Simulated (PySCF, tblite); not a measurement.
# C3H12BNS: geometry, infrared bands and NMR shifts

Wanted: the infrared bands and NMR shifts of C3H12BNS (`CN[BH2-][S+](C)C`), by calculation.

Computed with tblite 0.8.0 and PySCF 2.14.0, with density-fitted response routines of our own, on a single molecule in the gas phase. Atoms are numbered from 0 throughout.

**1. The starting structure**

18 atoms, charge 0, multiplicity 1; geometry from: force field or distance geometry start.

Bonds of the start (Å): C0–N1 1.44, N1–B2 1.51, B2–S3 1.88, S3–C4 1.78, S3–C5 1.76, C0–H6 1.09, C0–H7 1.11, C0–H8 1.12, N1–H9 1.02, B2–H10 1.18, B2–H11 1.18, C4–H12 1.10, C4–H13 1.11, C4–H14 1.12, C5–H15 1.12, C5–H16 1.11, C5–H17 1.10.

**2. Geometry optimisation with GFN2-xTB**

Job settings and geometry (Å):

```
{"job": {"kind": "relax", "xc": "GFN2-xTB", "basis": "xTB"}, "charge": 0, "multiplicity": 1}
C      2.660800     0.142000     0.124800
N      1.677100    -0.417200    -0.769700
B      0.428600    -0.925000    -0.097000
S     -0.989400    -0.116300    -1.029600
C     -2.484700    -0.819300    -0.379300
C     -1.056900     1.622000    -0.773500
H      3.615900    -0.389200     0.158500
H      2.315900     0.293400     1.166900
H      2.880300     1.164200    -0.273400
H      2.055500    -1.024200    -1.503100
H      0.244900    -2.086600    -0.174200
H      0.333600    -0.570800     1.023000
H     -2.390000    -1.912500    -0.346600
H     -3.377400    -0.540700    -0.973600
H     -2.584700    -0.475100     0.677600
H     -1.997500     1.842900    -0.209300
H     -1.122000     2.201400    -1.723600
H     -0.218600     2.017300    -0.174600
```

The run is started by

```sh
OMP_NUM_THREADS=1 python probes_run.py task.json out
```

This one command runs all jobs of the session in turn.

Output:

```text
step      E/eV     max force
  0    -541.71255    2.990
  1    -542.01805    1.778
  2    -542.16603    0.955
  3    -542.24405    0.732
  4    -542.31062    0.632
  5    -542.35038    0.435
  6    -542.38515    0.533
  7    -542.42770    0.614
  8    -542.48132    0.716
  9    -542.54008    0.730
 10    -542.59087    0.531
 11    -542.62634    0.409
 12    -542.65630    0.463
 13    -542.68682    0.586
 14    -542.71540    0.543
 15    -542.73751    0.384
 16    -542.75195    0.411
 17    -542.76625    0.340
 18    -542.78544    0.342
 19    -542.80945    0.391
 20    -542.82844    0.315
 21    -542.84016    0.212
 22    -542.84772    0.203
 23    -542.85432    0.215
 24    -542.86081    0.207
 25    -542.86576    0.147
 26    -542.86900    0.138
 27    -542.87134    0.125
 28    -542.87445    0.118
 29    -542.87849    0.132
 30    -542.88383    0.142
 31    -542.88897    0.166
 32    -542.89345    0.162
 33    -542.89764    0.184
 34    -542.90198    0.176
 35    -542.90627    0.140
 36    -542.90974    0.146
 37    -542.91214    0.104
 38    -542.91396    0.105
 39    -542.91556    0.111
 40    -542.91738    0.123
 41    -542.91905    0.098
 42    -542.92069    0.090
 43    -542.92182    0.103
 44    -542.92391    0.101
 45    -542.92559    0.101
 46    -542.92721    0.108
 47    -542.92888    0.101
 48    -542.93086    0.122
 49    -542.93267    0.104
 50    -542.93378    0.064
 51    -542.93430    0.055
 52    -542.93459    0.053
 53    -542.93500    0.066
 54    -542.93551    0.061
 55    -542.93716    0.058
 56    -542.93784    0.071
 57    -542.93946    0.091
 58    -542.94142    0.117
 59    -542.94490    0.195
 60    -542.94836    0.220
 61    -542.94339    0.469
 62    -542.95535    0.174
 63    -542.95749    0.142
 64    -542.96176    0.165
 65    -542.96388    0.193
 66    -542.96925    0.126
 67    -542.97107    0.079
 68    -542.97267    0.126
 69    -542.97390    0.117
 70    -542.97547    0.093
 71    -542.97765    0.109
 72    -542.97878    0.078
 73    -542.97972    0.064
 74    -542.98052    0.055
 75    -542.98105    0.041
 76    -542.98156    0.047
 77    -542.98195    0.052
 78    -542.98229    0.044
 79    -542.98265    0.056
 80    -542.98310    0.039
 81    -542.98365    0.052
 82    -542.98401    0.046
 83    -542.98428    0.036
 84    -542.98458    0.032
 85    -542.98488    0.028
 86    -542.98515    0.034
 87    -542.98533    0.026
 88    -542.98543    0.023
 89    -542.98551    0.022
 90    -542.98559    0.022
 91    -542.98571    0.034
 92    -542.98589    0.037
 93    -542.98615    0.039
 94    -542.98653    0.047
 95    -542.98712    0.058
 96    -542.98810    0.079
 97    -542.98969    0.156
 98    -542.99001    0.229
 99    -542.99341    0.100
100    -542.99487    0.084
101    -542.99570    0.113
102    -542.99631    0.084
103    -542.99762    0.054
104    -542.99863    0.062
105    -542.99939    0.065
106    -542.99987    0.049
107    -543.00026    0.038
108    -543.00058    0.041
109    -543.00084    0.038
110    -543.00096    0.038
111    -543.00105    0.036
112    -543.00118    0.045
113    -543.00141    0.044
114    -543.00181    0.058
115    -543.00231    0.053
116    -543.00280    0.056
117    -543.00324    0.049
118    -543.00362    0.112
119    -543.00403    0.072
120    -543.00446    0.043
121    -543.00475    0.037
122    -543.00501    0.035
123    -543.00528    0.029
124    -543.00542    0.027
125    -543.00551    0.019
126    -543.00556    0.014
127    -543.00559    0.011
128    -543.00561    0.008
```

Step by step: (not every step is listed)

```tsv
step	energy from step 0 (eV)	largest force (eV/Å)
0	0.0000	2.9905
1	-0.3055	1.7778
2	-0.4535	0.9548
3	-0.5315	0.7315
4	-0.5981	0.6317
5	-0.6378	0.4351
6	-0.6726	0.5330
7	-0.7151	0.6138
8	-0.7688	0.7164
19	-1.0969	0.3914
30	-1.1713	0.1423
41	-1.2065	0.0981
52	-1.2220	0.0534
63	-1.2449	0.1418
74	-1.2680	0.0547
85	-1.2723	0.0277
96	-1.2756	0.0786
107	-1.2877	0.0381
118	-1.2911	0.1123
123	-1.2927	0.0292
124	-1.2929	0.0273
125	-1.2930	0.0191
126	-1.2930	0.0144
127	-1.2930	0.0112
128	-1.2931	0.0083
```

Close pairs (by a distance rule), those that changed most:

```tsv
bond	before (Å)	after (Å)	change (Å)
B2–S3	1.880	4.138	+2.258
N1–B2	1.506	1.375	-0.131
S3–C5	1.758	1.814	+0.056
S3–C4	1.776	1.813	+0.037
C5–H15	1.119	1.087	-0.032
C5–H16	1.115	1.085	-0.030
C4–H14	1.116	1.087	-0.029
C0–H8	1.119	1.094	-0.025
```

The next job starts from the end point, and lists it.

**3. Harmonic vibrations with GFN2-xTB**

Job settings and geometry (Å):

```
{"job": {"kind": "ir", "xc": "GFN2-xTB", "basis": "xTB"}, "charge": 0, "multiplicity": 1}
C      2.565951     0.440732     0.000832
N      1.803843    -0.760686    -0.248569
B      0.905661    -1.377747     0.590303
S     -1.855548     0.402226    -1.925239
C     -2.635062    -0.697219    -0.712616
C     -1.063502     1.551031    -0.766306
H      3.639586     0.238070    -0.050388
H      2.330844     0.817740     0.994132
H      2.328983     1.214781    -0.735430
H      2.001100    -1.145726    -1.161577
H      0.382059    -2.362757     0.229602
H      0.680572    -0.903568     1.640760
H     -3.158904    -1.466650    -1.269545
H     -3.339821    -0.127524    -0.112387
H     -1.864722    -1.141249    -0.087491
H     -1.825089     2.038288    -0.163278
H     -0.534610     2.289019    -1.360003
H     -0.370101     0.997555    -0.139215
```

Output:

```text
mode    cm-1     km/mol
  1     -19.1      4.60
  2      28.6      7.05
  3      39.0      1.58
  4      64.4      1.49
  5      70.5      0.13
  6      93.6      9.83
  7     168.1      0.11
  8     179.5      0.33
  9     189.9      0.43
 10     265.0      0.40
 11     393.3      1.09
 12     453.6     20.40
 13     720.7      1.24
 14     746.6     15.59
 15     768.5    109.43
 16     868.5    119.61
 17     881.2     18.77
 18     896.8      0.97
 19     934.0      0.06
 20     971.6      0.96
 21     995.1      6.08
 22    1011.9     24.90
 23    1114.1      0.03
 24    1120.2     27.14
 25    1178.6     30.69
 26    1308.9     22.17
 27    1315.1      3.69
 28    1322.8      1.80
 29    1414.0      4.65
 30    1447.9      6.14
 31    1449.2      0.13
 32    1455.9      0.12
 33    1456.8     11.26
 34    1476.8     43.46
 35    1482.7      7.02
 36    1510.8     63.18
 37    2593.3    137.60
 38    2623.4    194.89
 39    2939.6     51.05
 40    2962.3     52.31
 41    3016.7      8.55
 42    3018.8     13.95
 43    3023.5      3.52
 44    3029.3      2.22
 45    3033.9     20.35
 46    3062.2      5.93
 47    3065.8      6.34
 48    3431.3      3.61
```

The strongest bands and the atoms that carry them (share of the mass-weighted mode):

```tsv
cm⁻¹	km/mol	atoms
768	109.4	H9 66 %, H10 17 %
868	119.6	H11 42 %, H10 31 %, B2 23 %
1477	43.5	H8 26 %, N1 20 %, H6 18 %, B2 13 %
1511	63.2	N1 27 %, H6 23 %, H8 22 %, B2 14 %
2593	137.6	H11 75 %, H10 20 %
2623	194.9	H10 72 %, H11 17 %, B2 11 %
2940	51.0	H8 55 %, H6 36 %
2962	52.3	H6 57 %, H8 38 %
```

The optimised geometry no longer has the bonds of the starting formula, so what follows describes that rearranged structure.

**4. NMR shieldings: PBE0/pcSseg-1**

Same as in step 3 but for these lines:

```diff
@@ -1,2 +1,2 @@
-{"job": {"kind": "ir", "xc": "GFN2-xTB", "basis": "xTB"}, "charge": 0, "multiplicity": 1}
+{"job": {"kind": "nmr", "xc": "PBE0", "basis": "pcSseg-1"}, "charge": 0, "multiplicity": 1}
 C      2.565951     0.440732     0.000832
```

Level: GIAO PBE0/pcSseg-1 NMR shielding, non-relativistic, gas phase.

Output:

```text
coarse grid: 14472 points
cycle   1  E = -598.8406784238  dE =  1.703e-01  |g| = 3.561e-01  |ddm| = 3.441e+00
cycle   2  E = -598.8500832490  dE = -9.405e-03  |g| = 3.315e-01  |ddm| = 6.694e-01
cycle   3  E = -598.8762256601  dE = -2.614e-02  |g| = 7.024e-02  |ddm| = 2.909e-01
cycle   4  E = -598.8772320298  dE = -1.006e-03  |g| = 2.451e-02  |ddm| = 6.460e-02
cycle   5  E = -598.8773581006  dE = -1.261e-04  |g| = 5.516e-03  |ddm| = 1.811e-02
cycle   6  E = -598.8773648128  dE = -6.712e-06  |g| = 1.950e-03  |ddm| = 6.228e-03
final grid: 132040 points
cycle   7  E = -598.9126316317  dE = -3.781e-05  |g| = 1.125e-02  |ddm| = 3.127e-02
cycle   8  E = -598.9126150208  dE =  1.661e-05  |g| = 1.397e-02  |ddm| = 1.893e-02
cycle   9  E = -598.9126623412  dE = -4.732e-05  |g| = 1.047e-03  |ddm| = 1.102e-02
cycle  10  E = -598.9126625881  dE = -2.469e-07  |g| = 2.885e-04  |ddm| = 8.125e-04
cycle  11  E = -598.9126626047  dE = -1.662e-08  |g| = 8.344e-05  |ddm| = 2.633e-04
cycle  12  E = -598.9126626064  dE = -1.681e-09  |g| = 1.808e-05  |ddm| = 8.926e-05
cycle  13  E = -598.9126626065  dE = -7.333e-11  |g| = 4.140e-06  |ddm| = 1.662e-05
converged SCF energy = -598.9126626065

GIAO shielding tensors (ppm)
atom      isotropic    diamagn.    paramagn.     s11        s22        s33       span
  0 C      146.526     244.716     -98.191    127.309    127.829    184.439     57.130
  1 N      128.468     321.548    -193.079      5.454    158.518    221.433    215.979
  2 B       65.016     199.636    -134.620     28.294     47.105    119.649     91.355
  3 S      594.906    1056.765    -461.859    469.337    518.863    796.517    327.180
  4 C      164.134     251.896     -87.762    148.155    159.556    184.691     36.535
  5 C      163.976     252.853     -88.877    149.110    158.296    184.520     35.410
  6 H       28.456      26.381       2.075     23.976     26.471     34.920     10.944
  7 H       28.594      29.961      -1.367     26.167     27.322     32.293      6.126
  8 H       28.554      30.325      -1.770     24.146     28.059     33.458      9.312
  9 H       26.816      32.478      -5.662     22.055     26.828     31.565      9.510
 10 H       27.101      32.091      -4.990     24.107     27.852     29.344      5.237
 11 H       26.942      32.795      -5.853     23.644     27.811     29.372      5.729
 12 H       29.908      29.477       0.431     25.204     26.523     37.996     12.791
 13 H       29.815      30.340      -0.526     24.887     27.519     37.037     12.150
 14 H       29.683      33.156      -3.472     23.638     28.845     36.567     12.929
 15 H       29.827      31.486      -1.659     24.613     27.958     36.911     12.298
 16 H       29.918      31.377      -1.459     25.647     26.861     37.245     11.598
 17 H       29.591      35.595      -6.004     23.622     27.255     37.897     14.275
```

It took 40 s on 1 thread of Arm Neoverse N1, shared host; peak memory 0.76 GiB.

The references, computed at this level on geometries of the same kind, shield at (ppm): ¹H TMS 31.72, ¹³C TMS 186.9, ¹⁵N NH3 267.7, ¹¹B BF3·OEt2 100.1, ³³S CS2 504. Their shielding less the atom's gives the shift. The references are single molecules in the gas phase, so shifts against H2O, NH3, PH3, H3PO4 or CFCl3 are not on the usual liquid scales and can be off by tens of ppm. Each atom is listed at this fixed geometry, with no averaging over motion; a spectrum would average atoms that exchange fast.

```tsv
atoms	σ (ppm)	δ (ppm)
C0	146.5	40.4
C5	164.0	22.9
C4	164.1	22.8
H9	26.82	4.90
H11	26.94	4.77
H10	27.10	4.62
H6	28.46	3.26
H8	28.55	3.16
H7	28.59	3.12
H17	29.59	2.13
H14	29.68	2.03
H13	29.81	1.90
H15	29.83	1.89
H12	29.91	1.81
H16	29.92	1.80
N1	128.5	139.3
B2	65.0	35.1
S3	595	-91
```

The run also stored atomic charges by several schemes (e):

```tsv
atoms	Mulliken	IAO	Hirshfeld	ESP fit
C0	-0.10	-0.30	-0.06	-0.16
N1	-0.50	-0.34	-0.15	-0.18
B2	0.09	-0.06	0.08	-0.03
S3	-0.11	0.07	-0.03	-0.14
C4	-0.40	-0.50	-0.12	-0.52
C5	-0.40	-0.50	-0.12	-0.57
```

Mayer bond orders: C0–N1 0.96, N1–B2 1.39, B2–S3 0.00, S3–C4 1.00, S3–C5 1.01.

**5. Results**

| quantity | value |
| --- | --- |
| strongest single infrared mode (GFN2-xTB) | 2623 cm⁻¹, 195 km/mol |
| zero-point energy (GFN2-xTB) | 93.8 kcal/mol |
| ¹³C shifts against TMS (PBE0/pcSseg-1) | 40.4, 22.9, 22.8 ppm |
| ¹H shifts against TMS (PBE0/pcSseg-1) | 4.90, 4.77, 4.62, 3.26, 3.16, 3.12, 2.13, 2.03, 1.90, 1.89, 1.81, 1.80 ppm |
| ¹⁵N shifts against NH3 (PBE0/pcSseg-1) | 139.3 ppm |
| ¹¹B shifts against BF3·OEt2 (PBE0/pcSseg-1) | 35.1 ppm |
| ³³S shifts against CS2 (PBE0/pcSseg-1) | -91 ppm |

**Reading.** The optimisation took 128 steps and gained 1.293 eV; among the close pairs (by a distance rule), B2–S3 changed most, from 1.880 to 4.138 Å. The lowest mode is slightly imaginary (19i cm⁻¹), a soft motion within the noise of the Hessian, so the minimum is not strictly shown. The strongest single mode, at 2623 cm⁻¹, moves mainly H10. GFN2-xTB is a fitted tight-binding method: band positions and strengths are rough. Its intensities can rank the bands wrongly. The structure rearranged or came apart on optimisation; the results belong to the end geometry, not to the formula as drawn. Shifts at one fixed geometry are not the observed spectrum, which averages over the motion. At PBE0/pcSseg-1: Shielding is most anisotropic at S3 (span 327 ppm, paramagnetic term -462 ppm).
